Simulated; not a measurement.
Working through energies of removing a hydrogen of CH₄AlBO₂, SMILES BO[C](=O)[AlH2]

Computed with the program's Python interface.

Typed at the interpreter:
```pycon
>>> import dft as az
>>> def total_energy(molecule, charge=0, unpaired=0):
...     calc = molecule.calculation().basis(gaussian="6-31G*").functional("B3LYP")
...     if charge:
...         calc = calc.charge(charge)
...     if unpaired:
...         calc = calc.spin("collinear", total=unpaired)
...     return calc.run(threads=1).report["free_energy_ev"]
...
>>> def without(molecule, index):
...     rest = az.Crystal.molecule()
...     for i, site in enumerate(molecule.cartesian_sites):
...         if i != index:
...             rest = rest.atom(site.symbol, site.position_ang)
...     return rest
...
>>> geometry_ang = [
...     ("B", (1.4748, 1.3432, -0.8548)),
...     ("O", (0.4442, 0.7749, 0.0759)),
...     ("C", (-0.2254, -0.4404, -0.1719)),
...     ("O", (0.0997, -1.0997, -1.2082)),
...     ("Al", (-1.4592, -1.1359, 1.1558)),
...     ("H", (1.928, 2.4391, -0.6012)),
...     ("H", (1.7363, 0.8534, -1.877)),
...     ("H", (-2.1651, -2.5034, 0.9177)),
...     ("H", (-1.7449, -0.2775, 2.5465)),
... ]
>>> system = az.Crystal.molecule()
>>> for symbol, xyz in geometry_ang:
...     system = system.atom(symbol, xyz)
...
>>> whole = total_energy(system, 0)
>>> hydrogen = total_energy(az.Crystal.molecule().atom("H", (0, 0, 0)), 0, 1)
>>> print(f"E(molecule) = {whole:.5f} eV, E(H) = {hydrogen:.5f} eV")
E(molecule) = -12469.10094 eV, E(H) = -13.61312 eV
>>> for index in [6, 8]:
...     radical = total_energy(without(system, index), 0, 1)
...     print(f"H{index}: homolysis {(radical + hydrogen - whole):.3f} eV")
...     anion = total_energy(without(system, index), -1)
...     print(f"H{index}: loss of a proton {(anion - whole):.3f} eV")
...
H6: homolysis 4.807 eV
H6: loss of a proton 18.297 eV
H8: homolysis 3.739 eV
H8: loss of a proton 16.688 eV
```

Reading the output:
- Total energies depend on the basis set; only differences at equal settings carry meaning.
- The geometry is a force-field or estimated start, not a minimum of this method, and the basis set is short of its limit. All parts are taken at fixed geometry, without zero-point energy.
- b3lyp holds the VWN-RPA fit, as in Gaussian; the form of ORCA and Turbomole is b3lyp5.
- Anions want diffuse functions, which this basis lacks.
- Run time: 26 s on 1 thread of Arm Neoverse V1, on a shared host, peak memory 0.27 GiB.
